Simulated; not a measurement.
**ThSb (rocksalt): from the first guess to the electronic structure**

Aim: bring ThSb (rocksalt) to zero pressure, then compute its bands, density of states and charges.

Method: DFT HSE06, scalar-relativistic, plane waves, PAW (the target; the first runs use scalar-relativistic PBE).

### Step 1. The system as given

Symmetry: Fm-3m, No. 225, cubic system. Conventional cell: a = 6.482 Å, b = 6.482 Å, c = 6.482 Å, α = 90.00°, β = 90.00°, γ = 90.00°. Th (site symmetry m-3m) has 6 Sb at 3.24 Å as nearest neighbours. Sb (site symmetry m-3m) is surrounded by 6 Th at 3.24 Å.

Coordinates:

```
CELL_PARAMETERS angstrom
0.00000 3.24109 3.24109
3.24109 0.00000 3.24109
3.24109 3.24109 0.00000
ATOMIC_POSITIONS crystal
Th 0.50000 0.50000 0.50000
Sb 0.00000 0.00000 0.00000
```

### Step 2. At the starting volume (PBE, 6×6×6 mesh)

File input.yaml:

```yaml
crystal:
  lattice:
    - [0.0, 3.2410867411, 3.2410867411]
    - [3.2410867411, 0.0, 3.2410867411]
    - [3.2410867411, 3.2410867411, 0.0]
  atoms:
    - { symbol: Th, position: [0.5, 0.5, 0.5] }
    - { symbol: Sb, position: [0.0, 0.0, 0.0] }
basis:
  ecutwfc: 420
  ecutrho_ratio: 4
kpoints:
  mp_grid: { grid: [6, 6, 6] }
hamiltonian:
  xc: pbe
scf:
  occupations: { method: gaussian, width: 0.05 }
output:
  forces: true
  stress: true
  eigenvalues: true
```

Run with:

```
$ dft run input.yaml --threads 4 --pin off --max-ram 8192MiB --backend cpu --events-out ev --progress --plain --runs-dir out
```

What it wrote, cut to the lines that bear on the results:

```text
Warning: RAYON_NUM_THREADS=4 ignored (pool sized by the plan → 4); use --threads N
[...]
Pseudopotentials: kind: paw
Pseudopotential: Th, paw, valence charge 12, recommended cutoff 420 eV (normal), Th.paw
Pseudopotential: Sb, paw, valence charge 15, recommended cutoff 420 eV (normal), Sb.paw
Functional definition: PBE
[...]
Crystal: 2 atoms, lattice volume = 68.093 Å³
Basis set: ecut = 420 eV, 1363 PW (Γ), exchange–correlation on 64×64×64 points (8 copies of the dense FFT grid, shifted against one another)
Bands: 18, of which v1, the nominal top of the filled ones, is band 14 counted from 1 (13 counted from 0)
Symmetry: 48 space group operations
Space group: Fm-3m (ITA 225), of the structure as read, at distance tolerance 4.1e-5 Å
k-points: 16 of 216
[...]
SCF iter   1: F=—  HF=-19719.935455 eV  |F-HF|=—  |Δ(HF+E_count)|=         —  Δρ=1.23e-3  dr2=8.70e-4  ethr=1.77e-3  ⟨swp⟩=5.5  Hψ=1277  notcnv=0
[...]
SCF iter   6: F=-19719.934346 eV  HF=-19719.934346 eV  |F-HF|=7.92e-8  |Δ(HF+E_count)|=   5.04e-7  Δρ=1.22e-5  dr2=7.03e-8  ethr=3.70e-10  ⟨swp⟩=4.8  Hψ=1397  notcnv=0
[...]
SCF converged after 6 iterations
Free energy (F): -19719.934346 eV
[...]
E sigma→0 (E₀):  -19719.933900 eV
Entropy (-TS):   -0.000891 eV (-0.446 meV/atom)
Fermi energy:    11.941118 eV
[...]
--- Forces (eV/Å), atoms counted from 1 ---
  atom   1  Th     0.00000000     0.00000000     0.00000000
  atom   2  Sb    -0.00000000     0.00000000     0.00000000
[...]
--- Stress (GPa, compression-positive) ---
       -3.680077       0.000000      -0.000000
        0.000000      -3.680077       0.000000
        0.000000       0.000000      -3.680077
  P = ⅓ Tr σ = -3.6801 GPa (-36.801 kbar)
--- Band table (eV; the first three rows and the last of 16) ---
  k-point 0: bands = ["-28.5414", "-16.7034", "-16.7034", "-16.6664", "-16.6664", "-16.6664", "-6.3177", "-6.3177", "-6.3177", "1.7003", "10.7242", "10.7242", "10.7242", "11.9294", "11.9294", "11.9294", "12.7155", "12.7155"]
[...]
```

It took 0.74 s on 4 threads of Intel Xeon Platinum 8259CL at 2.50GHz (Skylake/Cascade Lake), shared host; peak memory 0.42 GiB.

Result: volume 34.046 Å³/atom, pressure -3.68 GPa, metallic.

### Step 3. Stepping to 33.211 Å³/atom (PBE, 6×6×6 mesh)

Changes to input.yaml since step 2:

```diff
@@ -2,5 +2,5 @@
   lattice:
-    - [0.0, 3.2410867411, 3.2410867411]
-    - [3.2410867411, 0.0, 3.2410867411]
-    - [3.2410867411, 3.2410867411, 0.0]
+    - [0.0, 3.2143615392, 3.2143615392]
+    - [3.2143615392, 0.0, 3.2143615392]
+    - [3.2143615392, 3.2143615392, 0.0]
   atoms:
```

Run with:

```
$ dft run input.yaml --threads 4 --pin off --max-ram 8192MiB --backend cpu --events-out ev --progress --plain --runs-dir out
```

What it wrote, cut to the lines that bear on the results:

```text
Warning: RAYON_NUM_THREADS=4 ignored (pool sized by the plan → 4); use --threads N
[...]
[... 4 set-up lines as earlier in the session ...]
[...]
Crystal: 2 atoms, lattice volume = 66.422 Å³
Basis set: ecut = 420 eV, 1291 PW (Γ), exchange–correlation on 64×64×64 points (8 copies of the dense FFT grid, shifted against one another)
Bands: 18, of which v1, the nominal top of the filled ones, is band 14 counted from 1 (13 counted from 0)
[... 1 set-up line as earlier in the session ...]
Space group: Fm-3m (ITA 225), of the structure as read, at distance tolerance 4.0e-5 Å
k-points: 16 of 216
[...]
SCF iter   1: F=—  HF=-19719.965419 eV  |F-HF|=—  |Δ(HF+E_count)|=         —  Δρ=1.19e-3  dr2=8.03e-4  ethr=1.77e-3  ⟨swp⟩=5.7  Hψ=1287  notcnv=0
[...]
SCF iter   6: F=-19719.964296 eV  HF=-19719.964296 eV  |F-HF|=1.03e-7  |Δ(HF+E_count)|=   5.94e-7  Δρ=1.36e-5  dr2=9.07e-8  ethr=3.70e-10  ⟨swp⟩=4.7  Hψ=1390  notcnv=0
[...]
SCF converged after 6 iterations
Free energy (F): -19719.964296 eV
[...]
E sigma→0 (E₀):  -19719.963846 eV
Entropy (-TS):   -0.000898 eV (-0.449 meV/atom)
Fermi energy:    12.282114 eV
[...]
--- Forces (eV/Å), atoms counted from 1 ---
  atom   1  Th     0.00000000    -0.00000000     0.00000000
  atom   2  Sb    -0.00000000     0.00000000    -0.00000000
[...]
--- Stress (GPa, compression-positive) ---
       -2.025058       0.000000      -0.000000
        0.000000      -2.025058      -0.000000
       -0.000000      -0.000000      -2.025058
  P = ⅓ Tr σ = -2.0251 GPa (-20.251 kbar)
--- Band table (eV; the first three rows and the last of 16) ---
  k-point 0: bands = ["-28.1098", "-16.3562", "-16.3562", "-16.3165", "-16.3165", "-16.3165", "-5.8982", "-5.8982", "-5.8982", "1.9692", "11.0713", "11.0713", "11.0713", "12.2683", "12.2683", "12.2683", "13.0957", "13.0957"]
[...]
```

Wall time 0.67 s (4 threads of Intel Xeon Platinum 8259CL at 2.50GHz (Skylake/Cascade Lake), shared host); peak memory 0.43 GiB.

Result: volume 33.211 Å³/atom, pressure -2.03 GPa, no gap.

### Step 4. Next volume: 32.325 Å³/atom (PBE, 6×6×6 mesh)

Changes to input.yaml since step 3:

```diff
@@ -2,5 +2,5 @@
   lattice:
-    - [0.0, 3.2143615392, 3.2143615392]
-    - [3.2143615392, 0.0, 3.2143615392]
-    - [3.2143615392, 3.2143615392, 0.0]
+    - [0.0, 3.1855171379, 3.1855171379]
+    - [3.1855171379, 0.0, 3.1855171379]
+    - [3.1855171379, 3.1855171379, 0.0]
   atoms:
```

Run with:

```
$ dft run input.yaml --threads 4 --pin off --max-ram 8192MiB --backend cpu --events-out ev --progress --plain --runs-dir out
```

What it wrote, cut to the lines that bear on the results:

```text
Warning: RAYON_NUM_THREADS=4 ignored (pool sized by the plan → 4); use --threads N
[...]
[... 4 set-up lines as earlier in the session ...]
[...]
Crystal: 2 atoms, lattice volume = 64.650 Å³
Basis set: ecut = 420 eV, 1243 PW (Γ), exchange–correlation on 64×64×64 points (8 copies of the dense FFT grid, shifted against one another)
Bands: 18, of which v1, the nominal top of the filled ones, is band 14 counted from 1 (13 counted from 0)
[... 2 set-up lines as earlier in the session ...]
k-points: 16 of 216
[...]
SCF iter   1: F=—  HF=-19719.977057 eV  |F-HF|=—  |Δ(HF+E_count)|=         —  Δρ=1.17e-3  dr2=8.25e-4  ethr=1.77e-3  ⟨swp⟩=5.7  Hψ=1283  notcnv=0
[...]
SCF iter   6: F=-19719.975744 eV  HF=-19719.975744 eV  |F-HF|=6.54e-8  |Δ(HF+E_count)|=   6.29e-7  Δρ=1.20e-5  dr2=6.41e-8  ethr=3.70e-10  ⟨swp⟩=4.9  Hψ=1407  notcnv=0
[...]
SCF converged after 6 iterations
Free energy (F): -19719.975744 eV
[...]
E sigma→0 (E₀):  -19719.975289 eV
Entropy (-TS):   -0.000910 eV (-0.455 meV/atom)
Fermi energy:    12.660930 eV
[...]
--- Forces (eV/Å), atoms counted from 1 ---
  atom   1  Th     0.00000000    -0.00000000    -0.00000000
  atom   2  Sb    -0.00000000     0.00000000     0.00000000
[...]
--- Stress (GPa, compression-positive) ---
        0.005444      -0.000000      -0.000000
       -0.000000       0.005444       0.000000
       -0.000000      -0.000000       0.005444
  P = ⅓ Tr σ = 0.0054 GPa (0.054 kbar)
--- Band table (eV; the first three rows and the last of 16) ---
  k-point 0: bands = ["-27.6300", "-15.9712", "-15.9712", "-15.9284", "-15.9284", "-15.9284", "-5.4324", "-5.4324", "-5.4324", "2.2695", "11.4584", "11.4584", "11.4584", "12.6450", "12.6450", "12.6450", "13.5193", "13.5193"]
[...]
```

It took 0.69 s on 4 threads of Intel Xeon Platinum 8259CL at 2.50GHz (Skylake/Cascade Lake), shared host; peak memory 0.42 GiB.

In short: volume 32.325 Å³/atom, pressure 0.01 GPa, metallic.

### Step 5. First run at HSE06

Changes to input.yaml since step 4:

```diff
@@ -14,3 +14,3 @@
 hamiltonian:
-  xc: pbe
+  xc: hse06
 scf:
```

Run with:

```
$ dft run input.yaml --threads 4 --pin off --max-ram 8192MiB --backend cpu --events-out ev --progress --plain --runs-dir out
```

What it wrote, cut to the lines that bear on the results:

```text
Warning: output.stress: scf.convergence.dr2_threshold = 1e-7 eV (the SCF's general default) is looser than the 2e-10 eV advised for a printed stress (1e-10 eV for each atom of the cell: 2). What an SCF threshold leaves in a stress goes as its square root, and in the free energy as the [...]
Warning: output.stress: scf.exx.energy_threshold = 1e-6 eV is looser than the 2e-8 eV advised for a stress under a hybrid functional (1e-8 eV for each atom of the cell: 2). Every SCF of the exchange loop can meet its threshold on dr2 while the loop round them stops early: no threshold on [...]
Warning: RAYON_NUM_THREADS=4 ignored (pool sized by the plan → 4); use --threads N
[...]
[... 3 set-up lines as earlier in the session ...]
Functional definition: HSE06
[...]
Crystal: 2 atoms, lattice volume = 64.650 Å³
Basis set: ecut = 420 eV, 1243 PW (Γ), exchange–correlation on 64×64×64 points (8 copies of the dense FFT grid, shifted against one another)
[...]
hybrid outer 2: dexx = +1.121e-6 eV, tail = 1.03e-8 eV, Δε = 3.77e-3 eV (about 8.05e-5 eV left of the loop's levels)
hybrid SCF converged: 2 outer / 11 inner (+8 warm-up), last move |dexx| = 1.12e-6 eV, tail = 1.03e-8 eV
Stability not checked: this state was not tested for a lower state beside it, because the functional holds exact exchange (a hybrid, or Hartree-Fock), whose exchange loop this test does not read (fock_operator; see scf.lower_state_search)
Free energy (F): -19726.876751 eV
Frozen-core exchange: fock
[...]
E sigma→0 (E₀):  -19726.876335 eV
Entropy (-TS):   -0.000832 eV (-0.416 meV/atom)
Fermi energy:    12.862531 eV
[...]
--- Forces (eV/Å), atoms counted from 1 ---
  atom   1  Th     0.00000000    -0.00000000     0.00000000
  atom   2  Sb    -0.00000000     0.00000000    -0.00000000
[...]
--- Stress (GPa, compression-positive) ---
       -1.224007       0.000000       0.000000
       -0.000000      -1.224007      -0.000000
        0.000000       0.000000      -1.224007
  P = ⅓ Tr σ = -1.2240 GPa (-12.240 kbar)
--- Band table (eV; the first three rows and the last of 16) ---
  k-point 0: bands = ["-30.6617", "-18.4246", "-18.4246", "-18.3847", "-18.3847", "-18.3847", "-7.2257", "-7.2257", "-7.2257", "0.9725", "11.3391", "11.3391", "11.3391", "12.7048", "12.7048", "12.7048", "13.6566", "13.6566"]
[...]
```

Wall time 33 s (4 threads of Intel Xeon Platinum 8259CL at 2.50GHz (Skylake/Cascade Lake), shared host); peak memory 2.2 GiB.

Result: volume 32.325 Å³/atom, pressure -1.22 GPa, metallic.

### Step 6. Next volume: 32.061 Å³/atom

Changes to input.yaml since step 5:

```diff
@@ -2,5 +2,5 @@
   lattice:
-    - [0.0, 3.1855171379, 3.1855171379]
-    - [3.1855171379, 0.0, 3.1855171379]
-    - [3.1855171379, 3.1855171379, 0.0]
+    - [0.0, 3.1768288095, 3.1768288095]
+    - [3.1768288095, 0.0, 3.1768288095]
+    - [3.1768288095, 3.1768288095, 0.0]
   atoms:
```

Run with:

```
$ dft run input.yaml --threads 4 --pin off --max-ram 8192MiB --backend cpu --events-out ev --progress --plain --runs-dir out
```

What it wrote, cut to the lines that bear on the results:

```text
Warning: output.stress: scf.convergence.dr2_threshold = 1e-7 eV (the SCF's general default) is looser than the 2e-10 eV advised for a printed stress (1e-10 eV for each atom of the cell: 2). What an SCF threshold leaves in a stress goes as its square root, and in the free energy as the [...]
Warning: output.stress: scf.exx.energy_threshold = 1e-6 eV is looser than the 2e-8 eV advised for a stress under a hybrid functional (1e-8 eV for each atom of the cell: 2). Every SCF of the exchange loop can meet its threshold on dr2 while the loop round them stops early: no threshold on [...]
Warning: RAYON_NUM_THREADS=4 ignored (pool sized by the plan → 4); use --threads N
[...]
[... 4 set-up lines as earlier in the session ...]
[...]
Crystal: 2 atoms, lattice volume = 64.123 Å³
Basis set: ecut = 420 eV, 1243 PW (Γ), exchange–correlation on 64×64×64 points (8 copies of the dense FFT grid, shifted against one another)
[...]
hybrid outer 2: dexx = +9.737e-7 eV, tail = 7.75e-9 eV, Δε = 3.67e-3 eV (about 6.87e-5 eV left of the loop's levels)
hybrid SCF converged: 2 outer / 11 inner (+8 warm-up), last move |dexx| = 9.74e-7 eV, tail = 7.75e-9 eV
Stability not checked: this state was not tested for a lower state beside it, because the functional holds exact exchange (a hybrid, or Hartree-Fock), whose exchange loop this test does not read (fock_operator; see scf.lower_state_search)
Free energy (F): -19726.879674 eV
Frozen-core exchange: fock
[...]
E sigma→0 (E₀):  -19726.879258 eV
Entropy (-TS):   -0.000832 eV (-0.416 meV/atom)
Fermi energy:    12.979158 eV
[...]
--- Forces (eV/Å), atoms counted from 1 ---
  atom   1  Th     0.00000000    -0.00000000     0.00000000
  atom   2  Sb    -0.00000000     0.00000000     0.00000000
[...]
--- Stress (GPa, compression-positive) ---
       -0.541076       0.000000      -0.000000
       -0.000000      -0.541076       0.000000
        0.000000      -0.000000      -0.541076
  P = ⅓ Tr σ = -0.5411 GPa (-5.411 kbar)
--- Band table (eV; the first three rows and the last of 16) ---
  k-point 0: bands = ["-30.5101", "-18.3061", "-18.3061", "-18.2653", "-18.2653", "-18.2653", "-7.0795", "-7.0795", "-7.0795", "1.0615", "11.4585", "11.4585", "11.4585", "12.8202", "12.8202", "12.8202", "13.7878", "13.7878"]
[...]
```

Run time: 38 s. Hardware: 4 threads of Intel Xeon Platinum 8259CL at 2.50GHz (Skylake/Cascade Lake), shared host; peak memory 2.2 GiB.

Result: volume 32.061 Å³/atom, pressure -0.54 GPa, a metal on this mesh.

### Step 7. Volume 31.860 Å³/atom

Changes to input.yaml since step 6:

```diff
@@ -2,5 +2,5 @@
   lattice:
-    - [0.0, 3.1768288095, 3.1768288095]
-    - [3.1768288095, 0.0, 3.1768288095]
-    - [3.1768288095, 3.1768288095, 0.0]
+    - [0.0, 3.1701816934, 3.1701816934]
+    - [3.1701816934, 0.0, 3.1701816934]
+    - [3.1701816934, 3.1701816934, 0.0]
   atoms:
```

Run with:

```
$ dft run input.yaml --threads 4 --pin off --max-ram 8192MiB --backend cpu --events-out ev --progress --plain --runs-dir out
```

What it wrote, cut to the lines that bear on the results:

```text
Warning: output.stress: scf.convergence.dr2_threshold = 1e-7 eV (the SCF's general default) is looser than the 2e-10 eV advised for a printed stress (1e-10 eV for each atom of the cell: 2). What an SCF threshold leaves in a stress goes as its square root, and in the free energy as the [...]
Warning: output.stress: scf.exx.energy_threshold = 1e-6 eV is looser than the 2e-8 eV advised for a stress under a hybrid functional (1e-8 eV for each atom of the cell: 2). Every SCF of the exchange loop can meet its threshold on dr2 while the loop round them stops early: no threshold on [...]
Warning: RAYON_NUM_THREADS=4 ignored (pool sized by the plan → 4); use --threads N
[...]
[... 4 set-up lines as earlier in the session ...]
[...]
Crystal: 2 atoms, lattice volume = 63.721 Å³
Basis set: ecut = 420 eV, 1243 PW (Γ), exchange–correlation on 60×60×60 points (8 copies of the dense FFT grid, shifted against one another)
[...]
hybrid outer 2: dexx = +9.466e-7 eV, tail = 7.97e-9 eV, Δε = 3.62e-3 eV (about 6.91e-5 eV left of the loop's levels)
hybrid SCF converged: 2 outer / 11 inner (+9 warm-up), last move |dexx| = 9.47e-7 eV, tail = 7.97e-9 eV
Stability not checked: this state was not tested for a lower state beside it, because the functional holds exact exchange (a hybrid, or Hartree-Fock), whose exchange loop this test does not read (fock_operator; see scf.lower_state_search)
Free energy (F): -19726.880376 eV
Frozen-core exchange: fock
[...]
E sigma→0 (E₀):  -19726.879960 eV
Entropy (-TS):   -0.000832 eV (-0.416 meV/atom)
Fermi energy:    13.069076 eV
[...]
--- Forces (eV/Å), atoms counted from 1 ---
  atom   1  Th     0.00000000    -0.00000000    -0.00000000
  atom   2  Sb    -0.00000000     0.00000000    -0.00000000
[...]
--- Stress (GPa, compression-positive) ---
       -0.000803       0.000000       0.000000
       -0.000000      -0.000803       0.000000
        0.000000      -0.000000      -0.000803
  P = ⅓ Tr σ = -0.0008 GPa (-0.008 kbar)
--- Band table (eV; the first three rows and the last of 16) ---
  k-point 0: bands = ["-30.3933", "-18.2147", "-18.2147", "-18.1732", "-18.1732", "-18.1732", "-6.9668", "-6.9668", "-6.9668", "1.1303", "11.5506", "11.5506", "11.5506", "12.9092", "12.9092", "12.9092", "13.8891", "13.8891"]
[...]
```

It took 33 s on 4 threads of Intel Xeon Platinum 8259CL at 2.50GHz (Skylake/Cascade Lake), shared host; peak memory 2.2 GiB.

In short: volume 31.860 Å³/atom, pressure 0.00 GPa, no gap.

### Step 8. The way to zero pressure

```
step  level   mesh  relaxed  volume (Å³/atom)  pressure (GPa)
   2    PBE  6×6×6  nothing            34.046           -3.68
   3    PBE  6×6×6  nothing            33.211           -2.03
   4    PBE  6×6×6  nothing            32.325            0.01
   5  HSE06  6×6×6  nothing            32.325           -1.22
   6  HSE06  6×6×6  nothing            32.061           -0.54
   7  HSE06  6×6×6  nothing            31.860            0.00
```

How the cell compares, before and after:

| cell as typed | before | after | change |
| --- | --- | --- | --- |
| a (Å) | 4.584 | 4.483 | -2.2 % |
| b (Å) | 4.584 | 4.483 | -2.2 % |
| c (Å) | 4.584 | 4.483 | -2.2 % |
| volume (Å³/atom) | 34.046 | 31.860 | -6.4 % |
| shortest distance (Å) | 3.241 | 3.170 | -2.2 % |
| space group | Fm-3m | Fm-3m | same |

[end of part 1 of 2]
